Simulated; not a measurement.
# CrO4: from a guess to a relaxed structure

Where does this trial cell of CrO4 go when cell and atoms are let free?

Computed with an electronic-structure code (DFT PBE, scalar-relativistic, plane waves, PAW, unless a step's input says otherwise).

## (1) The structure to begin with

It takes space group P4/mmm (No. 123, tetragonal). The conventional cell has a = 3.066 Å, b = 3.066 Å, c = 4.336 Å, α = 90.00°, β = 90.00°, γ = 90.00°. Cr (site symmetry 4/mmm) has 8 O at 1.88 Å as nearest neighbours. Around O (site symmetry 2mm) lie 2 Cr at 1.88 Å.

Structure file:

```cif
data_structure
_symmetry_space_group_name_H-M 'P4/mmm'
_symmetry_Int_Tables_number 123
_cell_length_a 3.0662
_cell_length_b 3.0662
_cell_length_c 4.3362
_cell_angle_alpha 90.000
_cell_angle_beta 90.000
_cell_angle_gamma 90.000
_cell_volume 40.77
loop_
_atom_site_label
_atom_site_type_symbol
_atom_site_symmetry_multiplicity
_atom_site_Wyckoff_symbol
_atom_site_fract_x
_atom_site_fract_y
_atom_site_fract_z
_atom_site_occupancy
Cr1 Cr 1 a 0.00000 0.00000 0.00000 1
O1 O 4 i 0.50000 0.00000 0.25000 1
```

A structure generator made this guess: ordered vacancies on the cation sites of fluorite (P4/mmm, No. 123). Lengths come from tabulated atomic sizes and are only a guess.

## (2) Probe: one point on a coarse mesh

input.yaml reads:

```yaml
crystal:
  lattice:
    - [3.06615565, 0.0, 0.0]
    - [0.0, 3.06615565, 0.0]
    - [0.0, 0.0, 4.3361989]
  atoms:
    - { symbol: Cr, position: [0.0, 0.0, 0.0], spin: 3.0 }
    - { symbol: O, position: [0.5, 0.0, 0.25] }
    - { symbol: O, position: [0.0, 0.5, 0.75] }
    - { symbol: O, position: [0.5, 0.0, 0.75] }
    - { symbol: O, position: [0.0, 0.5, 0.25] }
basis:
  ecutwfc: 420
kpoints:
  mp_grid: { grid: [6, 6, 4] }
hamiltonian:
  xc: pbe
scf:
  occupations: { method: gaussian, width: 0.1 }
  lower_state_search: "off"
output:
  forces: true
  stress: true
  eigenvalues: true
  populations: true
magnetization:
  spin_polarized: true
```

On the command line:

```sh
$ dft run input.yaml --threads 1 --pin off --max-ram 2048MiB --backend cpu --events-out ev --progress --plain --runs-dir out
```

Output (excerpt; [...] marks lines left out):

```text
[...]
SCF converged after 21 iterations
Magnetization: -0.5301 μB (18.7349 up, 19.2651 down)
Absolute magnetization: 2.3621 μB (∫|ρ↑−ρ↓|, with the PAW one-centre terms)
Spin contamination: 0.5956 ħ² per cell (⟨S²⟩ above its minimum at these occupations)
Per-site moments (μB) at R_I (Å): [(0.7598610335061188, 0.7745220462178255), (-0.33363400834411194, 0.7745220462178256), (-0.3336340083441118, 0.7745220462178255), (-0.33363400834411194, 0.7745220462178255), (-0.3336340083441117, 0.7745220462178256)]
Free energy (F): -5637.768303 eV
[...]
E sigma→0 (E₀):  -5637.758709 eV
Entropy (-TS):   -0.019187 eV (-3.837 meV/atom)
Fermi energy:    9.814601 eV
[...]
  atom   3  O      0.00000000     0.00000000    -0.46560787
  atom   4  O      0.00000000     0.00000000    -0.46560787
  atom   5  O      0.00000000     0.00000000     0.46560787
[...]
--- Stress (GPa, compression-positive) ---
       38.035507       0.000000       0.000000
        0.000000      38.035507       0.000000
        0.000000       0.000000      32.208164
  P = ⅓ Tr σ = 36.0931 GPa (360.931 kbar)
--- Band table (eV; the first three rows and the last of 60) ---
[... band rows left out ...]
[...]
--- Löwdin populations: 5 sites ---
  site symbol       q [e]    m [muB]
     0     Cr     12.7151     0.9242
     1      O      6.2851    -0.3685
     2      O      6.2851    -0.3685
     3      O      6.2851    -0.3685
     4      O      6.2851    -0.3685
  spilling = 0.003808 (of n_electrons = 38.000000)
```

Run time: 10 s. Hardware: 1 thread of Arm Neoverse V1, shared host; peak memory 0.32 GiB.

Per atom:

```tsv
atom	moment in the atom's sphere (μB)	Löwdin electrons
Cr1	0.76	12.72
O2	-0.33	6.29
O3	-0.33	6.29
O4	-0.33	6.29
O5	-0.33	6.29
```

From the probe: pressure 36.1 GPa, largest force 0.47 eV/Å, gap on this mesh none (metal). A guess like this is first relaxed loosely on the coarse mesh.

## (3) A loose first relaxation

Changes to input.yaml since step 2:

```diff
@@ -27 +27,6 @@
   spin_polarized: true
+relax:
+  adjacent_minimum: "off"
+  f_tol: 0.04
+  max_steps: 70
+  cell: { stress_tol: 0.4 }
```

On the command line:

```sh
$ dft run input.yaml --threads 1 --pin off --max-ram 2048MiB --backend cpu --events-out ev --progress --plain --runs-dir out
```

Output:

```text
Warning: RAYON_NUM_THREADS=1 ignored (pool sized by the plan → 1); use --threads N
Engine: dft, aarch64-unknown-linux-gnu
Pseudopotentials: kind: paw
Pseudopotential: Cr, paw, valence charge 14, recommended cutoff 420 eV (normal), Cr.paw
Pseudopotential: O, paw, valence charge 6, recommended cutoff 420 eV (normal), O.paw
Functional definition: PBE
  parameter kappa = 0.804
  parameter beta = 0.06672455060314922
  exchange = pbe_x(kappa = kappa, mu = beta*pi^2/3)
  correlation = pbe_c(beta = beta)
Crystal: 5 atoms, lattice volume = 40.766 Å³
Basis set: ecut = 420 eV, 799 PW (Γ), exchange–correlation on 48×48×60 points (8 copies of the dense FFT grid, shifted against one another)
Bands: 26, of which v1, the nominal top of the filled ones, is band 19 counted from 1 (18 counted from 0)
Symmetry: 16 space group operations
Space group: P4/mmm (ITA 123), of the structure as read, at distance tolerance 3.4e-5 Å
Magnetic group: BNS 123.339 (UNI 999), of the structure as read, at distance tolerance 3.4e-5 Å
k-points: 30 of 144
Non-local potential: Cr, projectors of the file, l = 0: 3, l = 1: 2, l = 2: 3, l = 3: 1
Non-local potential: O, projectors of the file, l = 0: 2, l = 1: 2, l = 2: 1
PAW form: soft (Blöchl's): semilocal exchange-correlation on the pseudo side does not see the compensation charge
PAW one-centre angular grid: Cr, 590 points (default); XC on 64 Gauss nodes
PAW one-centre angular grid: O, 110 points (default); XC on 64 Gauss nodes
Initial density: superposition of atomic densities (chi_scale 0.1, normalization cell, long waves kept (reshape's long-wave potential 0.07 eV rms))
Starting moments: Σ|m| = 3 μB on 1 of 5 sites
Initial wavefunctions: pseudopotential atomic-orbital guess
Functional: x = pbe(κ = 0.804, μ = 0.2195149727645171), c = pbe(β = 0.06672455060314922)
SCF iter   1: F=—  HF=-5638.932442 eV  |F-HF|=—  |Δ(HF+E_count)|=         —  Δρ=2.03e-1 (↑2.03e-1 ↓7.35e-2)  dr2=2.12e1  dr2_m=3.86e0  M=0.294 μB ∫|m|=0.847 μB  β_m=0.30  ethr=3.10e-3  ⟨swp⟩=5.3  Hψ=5643  notcnv=0
preconditioner: auto → Kerker (q_TF=auto, 2.697 Å⁻¹)  [metal: Δε(μ)=0.002 eV  Ē_g=12.141 eV  σ=0.100 eV  W_gap=0.01  n_scr=14 (ndim 8)  ℏωp=31.9 eV  f_vac=0.002  D(μ)=4.18/eV (n_scr^D=48)]
spin=Collinear: Kerker preconditioning applied to the charge; magnetization (m = ρ↑ − ρ↓) channel mixes plain (no charge-response kernel on spin).
SCF iter   2: F=—  HF=-5638.552861 eV  |F-HF|=—  |Δ(HF+E_count)|=   3.80e-1  Δρ=1.15e-1 (↑8.22e-2 ↓1.15e-1)  dr2=1.62e1  dr2_m=3.96e-1  M=1.552 μB ∫|m|=2.105 μB  β_m=0.30  ethr=3.10e-3  ⟨swp⟩=3.0  Hψ=3780  notcnv=0  defer=60
SCF iter   3: F=—  HF=-5637.400356 eV  |F-HF|=—  |Δ(HF+E_count)|=    1.15e0  Δρ=6.16e-2 (↑6.16e-2 ↓5.07e-2)  dr2=4.59e-1  dr2_m=1.02e0  M=0.907 μB ∫|m|=1.935 μB  β_m=0.30  ethr=3.10e-3  ⟨swp⟩=2.8  Hψ=3238  notcnv=0  defer=51
Mixer restart at iter 3: flushing history
spin-set hold released at iteration 3 (the charge has settled, or the pull on large starting moments outlasts its swing): the magnetisation degrees of freedom join the quasi-Newton model from the next iteration; the mixer history was flushed
SCF iter   4: F=—  HF=-5637.530945 eV  |F-HF|=—  |Δ(HF+E_count)|=   1.31e-1  Δρ=4.24e-2 (↑4.24e-2 ↓4.11e-2)  dr2=2.90e-1  dr2_m=5.70e-1  M=0.824 μB ∫|m|=1.921 μB  β_m=0.65  ethr=1.21e-3  ⟨swp⟩=2.0  Hψ=2236  notcnv=0  defer=50
SCF iter   5: F=—  HF=-5638.127801 eV  |F-HF|=—  |Δ(HF+E_count)|=   5.97e-1  Δρ=9.69e-2 (↑9.69e-2 ↓4.12e-2)  dr2=6.34e0  dr2_m=6.71e-1  M=-0.255 μB ∫|m|=1.480 μB  β_m=0.30  ethr=7.64e-4  ⟨swp⟩=2.2  Hψ=2907  notcnv=0  defer=50  recentre
SCF iter   6: F=—  HF=-5637.722276 eV  |F-HF|=—  |Δ(HF+E_count)|=   4.06e-1  Δρ=1.55e-2 (↑1.40e-2 ↓1.55e-2)  dr2=5.57e-2  dr2_m=7.41e-2  M=0.383 μB ∫|m|=1.790 μB  β_m=0.49  ethr=7.64e-4  ⟨swp⟩=2.4  Hψ=3289  notcnv=0  defer=60
SCF iter   7: F=—  HF=-5637.758106 eV  |F-HF|=—  |Δ(HF+E_count)|=   3.58e-2  Δρ=6.70e-3 (↑4.95e-3 ↓6.70e-3)  dr2=3.99e-2  dr2_m=4.96e-3  M=0.019 μB ∫|m|=1.730 μB  β_m=0.66  ethr=1.47e-4  ⟨swp⟩=2.1  Hψ=2701  notcnv=0  defer=59
SCF iter   8: F=—  HF=-5637.763777 eV  |F-HF|=—  |Δ(HF+E_count)|=   5.67e-3  Δρ=5.30e-3 (↑2.50e-3 ↓5.30e-3)  dr2=9.01e-3  dr2_m=4.51e-3  M=-0.230 μB ∫|m|=1.732 μB  β_m=0.68  ethr=1.05e-4  ⟨swp⟩=2.2  Hψ=2255  notcnv=0  defer=59
SCF iter   9: F=—  HF=-5637.765967 eV  |F-HF|=—  |Δ(HF+E_count)|=   2.19e-3  Δρ=2.08e-3 (↑1.28e-3 ↓2.08e-3)  dr2=1.16e-3  dr2_m=8.53e-4  M=-0.172 μB ∫|m|=1.775 μB  β_m=0.84  ethr=2.37e-5  ⟨swp⟩=1.1  Hψ=1561  notcnv=0  defer=59
SCF iter  10: F=—  HF=-5637.767117 eV  |F-HF|=—  |Δ(HF+E_count)|=   1.15e-3  Δρ=1.91e-3 (↑1.91e-3 ↓5.64e-4)  dr2=7.33e-4  dr2_m=5.40e-4  M=-0.249 μB ∫|m|=1.884 μB  β_m=0.92  ethr=3.06e-6  ⟨swp⟩=2.0  Hψ=2387  notcnv=0  defer=59
SCF iter  11: F=—  HF=-5637.767506 eV  |F-HF|=—  |Δ(HF+E_count)|=   3.88e-4  Δρ=1.43e-3 (↑1.43e-3 ↓3.70e-4)  dr2=5.18e-4  dr2_m=2.84e-4  M=-0.276 μB ∫|m|=1.940 μB  β_m=0.96  ethr=1.93e-6  ⟨swp⟩=2.5  Hψ=2597  notcnv=0  defer=59
SCF iter  12: F=—  HF=-5637.767743 eV  |F-HF|=—  |Δ(HF+E_count)|=   2.37e-4  Δρ=4.70e-4 (↑4.70e-4 ↓3.88e-4)  dr2=2.28e-5  dr2_m=6.37e-5  M=-0.310 μB ∫|m|=2.002 μB  β_m=0.98  ethr=1.36e-6  ⟨swp⟩=2.5  Hψ=2570  notcnv=0  defer=59
SCF iter  13: F=—  HF=-5637.767960 eV  |F-HF|=—  |Δ(HF+E_count)|=   2.17e-4  Δρ=3.37e-4 (↑2.64e-4 ↓3.37e-4)  dr2=2.90e-5  dr2_m=2.71e-5  M=-0.357 μB ∫|m|=2.082 μB  β_m=0.78  ethr=6.00e-8  ⟨swp⟩=3.0  Hψ=3174  notcnv=0  defer=59
SCF iter  14: F=—  HF=-5637.768155 eV  |F-HF|=—  |Δ(HF+E_count)|=   1.95e-4  Δρ=3.00e-4 (↑3.00e-4 ↓1.46e-4)  dr2=4.07e-5  dr2_m=1.26e-5  M=-0.426 μB ∫|m|=2.194 μB  β_m=0.72  ethr=6.00e-8  ⟨swp⟩=3.0  Hψ=3381  notcnv=0  defer=59
SCF iter  15: F=—  HF=-5637.768292 eV  |F-HF|=—  |Δ(HF+E_count)|=   1.37e-4  Δρ=1.19e-4 (↑1.19e-4 ↓8.07e-5)  dr2=5.44e-6  dr2_m=2.73e-6  M=-0.508 μB ∫|m|=2.322 μB  β_m=0.90  ethr=6.00e-8  ⟨swp⟩=3.0  Hψ=3466  notcnv=0  defer=59
SCF iter  16: F=—  HF=-5637.768271 eV  |F-HF|=—  |Δ(HF+E_count)|=   2.11e-5  Δρ=2.05e-4 (↑2.05e-4 ↓1.37e-4)  dr2=4.61e-6  dr2_m=9.53e-6  M=-0.565 μB ∫|m|=2.418 μB  β_m=0.90  ethr=1.43e-8  ⟨swp⟩=3.0  Hψ=3599  notcnv=0  defer=60
SCF iter  17: F=—  HF=-5637.768296 eV  |F-HF|=—  |Δ(HF+E_count)|=   2.48e-5  Δρ=8.06e-5 (↑8.06e-5 ↓5.94e-5)  dr2=5.40e-7  dr2_m=1.59e-6  M=-0.512 μB ∫|m|=2.332 μB  β_m=0.78  ethr=1.21e-8  ⟨swp⟩=3.0  Hψ=3572  notcnv=0  defer=60
SCF iter  18: F=—  HF=-5637.768302 eV  |F-HF|=—  |Δ(HF+E_count)|=   5.87e-6  Δρ=3.23e-5 (↑3.23e-5 ↓2.46e-5)  dr2=2.39e-7  dr2_m=2.36e-7  M=-0.524 μB ∫|m|=2.351 μB  β_m=0.89  ethr=1.42e-9  ⟨swp⟩=3.0  Hψ=3451  notcnv=0  defer=60
SCF iter  19: F=—  HF=-5637.768303 eV  |F-HF|=—  |Δ(HF+E_count)|=   9.01e-7  Δρ=2.21e-5 (↑2.21e-5 ↓1.60e-5)  dr2=5.81e-7  dr2_m=2.04e-8  M=-0.531 μB ∫|m|=2.363 μB  β_m=0.73  ethr=6.29e-10  ⟨swp⟩=3.0  Hψ=3407  notcnv=0  defer=60
SCF iter  20: F=—  HF=-5637.768303 eV  |F-HF|=—  |Δ(HF+E_count)|=   3.18e-8  Δρ=1.32e-5 (↑1.32e-5 ↓1.02e-5)  dr2=1.70e-7  dr2_m=1.71e-8  M=-0.531 μB ∫|m|=2.364 μB  β_m=0.86  ethr=6.29e-10  ⟨swp⟩=1.0  Hψ=1500  notcnv=0  defer=60
SCF iter  21: F=-5637.768303 eV  HF=-5637.768303 eV  |F-HF|=1.09e-8  |Δ(HF+E_count)|=   3.51e-8  Δρ=3.63e-6 (↑3.63e-6 ↓2.61e-6)  dr2=1.22e-8  dr2_m=1.34e-9  M=-0.530 μB ∫|m|=2.362 μB  ethr=2.63e-10  ⟨swp⟩=9.0  Hψ=5766  notcnv=0
SCF 1 converged in 21 iterations: F = -5637.768303 eV  dr2 = 1.22e-8
relax step   1: F+E_penalty+E_count = -5637.76830258 eV  Δ(F+E_penalty+E_count) = +0.000e0 eV  max|allowed force component| = 4.656e-1 eV/Å  Δτ_max = 0.0000 Å  P = +36.093 GPa  Ω = 40.766 Å³  (21 SCF iters, dr2 threshold 1.00e-7 eV, accepted)
[... from here on, the SCF cycles and remarks between the steps are left out ...]
relax step   2: F+E_penalty+E_count = -5638.30011790 eV  Δ(F+E_penalty+E_count) = -5.318e-1 eV  max|allowed force component| = 3.547e-1 eV/Å  Δτ_max = 0.0413 Å  P = +14.425 GPa  Ω = 44.920 Å³  energy of the carried Pulay correction = -3.002e-2 eV  (14 SCF iters, dr2 threshold 5.00e-7 eV, accepted)
relax step   3: F+E_penalty+E_count = -5638.40646973 eV  Δ(F+E_penalty+E_count) = -1.064e-1 eV  max|allowed force component| = 7.875e-2 eV/Å  Δτ_max = 0.0119 Å  P = +1.411 GPa  Ω = 47.643 Å³  energy of the carried Pulay correction = -4.818e-2 eV  (12 SCF iters, dr2 threshold 5.00e-7 eV, accepted)
relax step   4: F+E_penalty+E_count = -5638.40620630 eV  Δ(F+E_penalty+E_count) = +2.634e-4 eV  max|allowed force component| = 2.647e-2 eV/Å  Δτ_max = 0.0002 Å  P = +0.239 GPa  Ω = 47.896 Å³  energy of the carried Pulay correction = -4.981e-2 eV  (8 SCF iters, dr2 threshold 5.00e-7 eV, accepted)
relax step   5: F+E_penalty+E_count = -5638.40598585 eV  Δ(F+E_penalty+E_count) = +2.204e-4 eV  max|allowed force component| = 4.600e-3 eV/Å  Δτ_max = 0.0007 Å  P = -0.007 GPa  Ω = 47.983 Å³  energy of the carried Pulay correction = -5.037e-2 eV  (7 SCF iters, dr2 threshold 5.00e-7 eV, accepted)
relax step   6: F+E_penalty+E_count = -5638.53451731 eV  Δ(F+E_penalty+E_count) = -1.285e-1 eV  max|allowed force component| = 5.678e-3 eV/Å  Δτ_max = 0.0000 Å  P = +3.985 GPa  Ω = 47.983 Å³  stress off target by 4.19e0 GPa  SCF on the basis re-selected at this cell (its energy is not comparable with the rows above)  (10 SCF iters)
relax step   7: F+E_penalty+E_count = -5638.54975130 eV  Δ(F+E_penalty+E_count) = -1.523e-2 eV  max|allowed force component| = 8.226e-2 eV/Å  Δτ_max = 0.0279 Å  P = +1.370 GPa  Ω = 49.874 Å³  energy of the carried Pulay correction = -1.458e-2 eV  (11 SCF iters, dr2 threshold 5.00e-7 eV, accepted)
relax step   8: F+E_penalty+E_count = -5638.54688878 eV  Δ(F+E_penalty+E_count) = +2.863e-3 eV  max|allowed force component| = 4.415e-2 eV/Å  Δτ_max = 0.0225 Å  P = +0.817 GPa  Ω = 50.988 Å³  energy of the carried Pulay correction = -2.542e-2 eV  (10 SCF iters, dr2 threshold 5.00e-7 eV, accepted)
relax step   9: F+E_penalty+E_count = -5638.54531614 eV  Δ(F+E_penalty+E_count) = +1.573e-3 eV  max|allowed force component| = 2.123e-3 eV/Å  Δτ_max = 0.0008 Å  P = +0.031 GPa  Ω = 51.202 Å³  energy of the carried Pulay correction = -2.772e-2 eV  (8 SCF iters, dr2 threshold 5.00e-7 eV, accepted)
relax step  10: F+E_penalty+E_count = -5638.58248735 eV  Δ(F+E_penalty+E_count) = -3.717e-2 eV  max|allowed force component| = 3.849e-3 eV/Å  Δτ_max = 0.0000 Å  P = +0.407 GPa  Ω = 51.202 Å³  stress off target by 1.40e0 GPa  SCF on the basis re-selected at this cell (its energy is not comparable with the rows above)  (9 SCF iters)
relax step  11: F+E_penalty+E_count = -5638.58309985 eV  Δ(F+E_penalty+E_count) = -6.125e-4 eV  max|allowed force component| = 9.436e-3 eV/Å  Δτ_max = 0.0197 Å  P = +0.203 GPa  Ω = 52.282 Å³  energy of the carried Pulay correction = -7.310e-3 eV  (10 SCF iters, dr2 threshold 5.00e-7 eV, accepted)
relax step  12: F+E_penalty+E_count = -5638.57887339 eV  Δ(F+E_penalty+E_count) = +4.226e-3 eV  max|allowed force component| = 2.397e-4 eV/Å  Δτ_max = 0.0113 Å  P = -0.094 GPa  Ω = 52.967 Å³  energy of the carried Pulay correction = -1.262e-2 eV  (8 SCF iters, dr2 threshold 5.00e-7 eV, accepted)
relax step  13: F+E_penalty+E_count = -5638.59601229 eV  Δ(F+E_penalty+E_count) = -1.714e-2 eV  max|allowed force component| = 6.057e-4 eV/Å  Δτ_max = 0.0000 Å  P = +0.097 GPa  Ω = 52.967 Å³  stress off target by 7.26e-1 GPa  SCF on the basis re-selected at this cell (its energy is not comparable with the rows above)  (9 SCF iters)
relax step  14: F+E_penalty+E_count = -5638.59517635 eV  Δ(F+E_penalty+E_count) = +8.359e-4 eV  max|allowed force component| = 6.288e-3 eV/Å  Δτ_max = 0.0107 Å  P = +0.148 GPa  Ω = 53.544 Å³  energy of the carried Pulay correction = -3.685e-3 eV  (8 SCF iters, dr2 threshold 5.00e-7 eV, accepted)
relax step  15: F+E_penalty+E_count = -5638.59142293 eV  Δ(F+E_penalty+E_count) = +3.753e-3 eV  max|allowed force component| = 2.727e-3 eV/Å  Δτ_max = 0.0110 Å  P = +0.074 GPa  Ω = 54.176 Å³  energy of the carried Pulay correction = -8.067e-3 eV  (10 SCF iters, accepted)
relax step  16: F+E_penalty+E_count = -5638.60200333 eV  Δ(F+E_penalty+E_count) = -1.058e-2 eV  max|allowed force component| = 2.537e-3 eV/Å  Δτ_max = 0.0000 Å  P = +0.176 GPa  Ω = 54.176 Å³  stress off target by 3.88e-1 GPa  SCF on the basis re-selected at this cell (its energy is not comparable with the rows above)  (9 SCF iters)
basis re-selected at this cell: Δ(F+E_penalty+E_count) = -1.058e-2 eV, ΔP = +0.102 GPa vs the last step (what re-selecting the basis moved, of the pressure what is left beyond the Pulay correction that the steps carried, after the strain that the cell walked since its last selection, with what the two solves' SCF thresholds leave and, on support functions, any second-order correction that the steps lacked; it is no measure of the basis error at this ecutwfc). This SCF's stress stands 3.88e-1 GPa from its target on what of the cell is left free (relax.cell.stress_tol is 4.00e-1 GPa) and its largest allowed force component is 2.54e-3 eV/Å (relax.f_tol is 4.00e-2 eV/Å): within both
SCF converged after 9 iterations
an eigenvalue changed by more than its tolerance at an iteration that met the thresholds in force, so the SCF went on 1 time: the last check found none over its tolerance
Magnetization: -1.4030 μB (18.2985 up, 19.7015 down)
Absolute magnetization: 4.4909 μB (∫|ρ↑−ρ↓|, with the PAW one-centre terms)
Spin contamination: 1.1046 ħ² per cell (⟨S²⟩ above its minimum at these occupations)
Per-site moments (μB) at R_I (Å): [(1.2980322960948654, 0.8087085576909897), (-0.675432397189074, 0.80870855769099), (-0.675432397189073, 0.8087085576909897), (-0.6754323971890739, 0.8087085576909897), (-0.6754323971890736, 0.80870855769099)]
Free energy (F): -5638.602003 eV
Harris-Foulkes:  -5638.602003 eV  (|F-HF|=3.00e-11)
Internal energy: -5638.587286 eV  (E = F + TS)
E sigma→0 (E₀):  -5638.594645 eV
Entropy (-TS):   -0.014717 eV (-2.943 meV/atom)
Fermi energy:    5.155327 eV
--- Per-component energies (eV) ---
  E_band       = -414.092025
  E_kinetic    = 1022.124043
  E_local      = -3881.988625  (includes V_loc(G=0)·N_el)
  E_nonlocal   = 268.585284
  E_hartree    = 1546.634260
  E_xc         = -428.681866
  E_vxc        = -546.486395  (∫ρ·V_xc dr)
  E_paw        = -1818.663744  (= ΣΔE_a)
  E_vpaw       = -369.604528  (= ΣTr[D̂ρ^β])
  E_aug_tail   = 0.009852  (compensation charges beyond the density's cutoff)
  E_ewald      = -2346.606490
  E_smearing   = -0.014717  (= −TS)
  E_closure    = -0.000000  (closes the sum)
  Σ components = -5638.602003   (vs F -5638.602003, Δ=0.00e0)
--- Forces (eV/Å), atoms counted from 1 ---
  atom   1  Cr     0.00000000     0.00000000     0.00000000
  atom   2  O      0.00000000     0.00000000    -0.00253693
  atom   3  O      0.00000000     0.00000000     0.00253693
  atom   4  O     -0.00000000     0.00000000     0.00253693
  atom   5  O      0.00000000     0.00000000    -0.00253693
  max |Σ_I F_I| component: 4.34e-19 eV/Å
--- Stress (GPa, compression-positive) ---
        0.070111      -0.000000      -0.000000
       -0.000000       0.070111       0.000000
       -0.000000       0.000000       0.387732
  P = ⅓ Tr σ = 0.1760 GPa (1.760 kbar)
--- Band table (eV; the first three rows and the last of 60) ---
  k-point 0 ↑: bands = ["-68.0886", "-39.3998", "-39.3998", "-39.2959", "-13.8581", "-12.0578", "-10.9489", "-9.2238", "-0.4006", "-0.1067", "-0.1067", "1.5177", "1.5177", "1.5553", "4.1540", "5.0715", "5.0775", "5.8578", "5.8578", "5.9554", "5.9554", "6.4974", "8.3048", "9.1006", "9.1006", "14.9904"]
[... 3 lines left out ...]
--- Relaxed structure (12 steps of the walk, 12 accepted, 4 SCFs on fresh bases) ---
  F+E_penalty+E_count = -5638.60200333 eV   max|allowed force component| = 2.537e-3 eV/Å   (the final SCF, on the basis selected at the relaxed cell)
  cell:  # Å, volume = 54.1760 Å³
    - [3.2355540572514503, -1.951732190688242e-33, 0.0]
    - [-1.951732190688242e-33, 3.2355540572514503, 0.0]
    - [0.0, 0.0, 5.174986819226436]
  atoms:
    - { symbol: Cr, position: [5.919344889322928e-35, 8.24414459196893e-36, -8.001125022087006e-20] }
    - { symbol: O, position: [0.5, -2.551759040371325e-36, 0.21399480159606382] }
    - { symbol: O, position: [-2.510354296326849e-35, 0.5, 0.7860051984039363] }
    - { symbol: O, position: [0.5, -2.551759040371325e-36, 0.7860051984039363] }
    - { symbol: O, position: [-3.00107718870595e-35, 0.5, 0.21399480159606382] }
--- Löwdin populations: 5 sites ---
  site symbol       q [e]    m [muB]
     0     Cr     12.6466     1.5473
     1      O      6.2988    -0.7487
     2      O      6.2988    -0.7487
     3      O      6.2988    -0.7487
     4      O      6.2988    -0.7487
  spilling = 0.004164 (of n_electrons = 38.000000)
```

Wall time 1.7 min (1 thread of Arm Neoverse V1, shared host); peak memory 0.36 GiB.

The steps of the relaxation:

| step | E - E(step 1) (eV/cell) | largest force component (eV/Å) | pressure (GPa) | volume (Å³) |
| --- | --- | --- | --- | --- |
| 1 | 0.0000 | 0.4656 | 36.09 | 40.77 |
| 2 | -0.5318 | 0.3547 | 14.42 | 44.92 |
| 3 | -0.6382 | 0.0788 | 1.41 | 47.64 |
| 4 | -0.6379 | 0.0265 | 0.24 | 47.90 |
| 5 | -0.6377 | 0.0046 | -0.01 | 47.98 |
| 6 | -0.7662 | 0.0057 | 3.99 | 47.98 |
| 7 | -0.7814 | 0.0823 | 1.37 | 49.87 |
| 8 | -0.7786 | 0.0442 | 0.82 | 50.99 |
| 9 | -0.7770 | 0.0021 | 0.03 | 51.20 |
| 10 | -0.8142 | 0.0038 | 0.41 | 51.20 |
| 11 | -0.8148 | 0.0094 | 0.20 | 52.28 |
| 12 | -0.8106 | 0.0002 | -0.09 | 52.97 |
| 13 | -0.8277 | 0.0006 | 0.10 | 52.97 |
| 14 | -0.8269 | 0.0063 | 0.15 | 53.54 |
| 15 | -0.8231 | 0.0027 | 0.07 | 54.18 |
| 16 | -0.8337 | 0.0025 | 0.18 | 54.18 |

Step 1 is the start. Steps 6, 10, 13, 16 each repeat the geometry before them on a plane-wave basis chosen anew, so the energy can jump there without any move. The walk judges its steps with a correction for the finite basis (Pulay term) that this column leaves out, so accepted steps can climb here and lower ones be refused.

|  | before | after | change |
| --- | --- | --- | --- |
| a (Å) | 3.066 | 3.236 | +5.5 % |
| b (Å) | 3.066 | 3.236 | +5.5 % |
| c (Å) | 4.336 | 5.175 | +19.3 % |
| volume (Å³/atom) | 8.15 | 10.84 | +32.9 % |
| shortest distance (Å) | 1.878 | 1.961 | +4.4 % |
| space group (0.01 Å) | P4/mmm | P4/mmm | same |

The end holds layers, chains or molecules that no bond joins, and this functional has no dispersion term, so the space between them comes out too large.

The run keeps the 16 symmetry operations of the start, so it could not have lowered the symmetry.

Per atom:

```tsv
atom	moment in the atom's sphere (μB)	Löwdin electrons
Cr1	1.30	12.65
O2	-0.68	6.30
O3	-0.68	6.30
O4	-0.68	6.30
O5	-0.68	6.30
```

The Löwdin counts miss 0.16 of the 38 electrons, which the atomic orbitals do not span, so they are no charges.

[end of part 1 of 3]
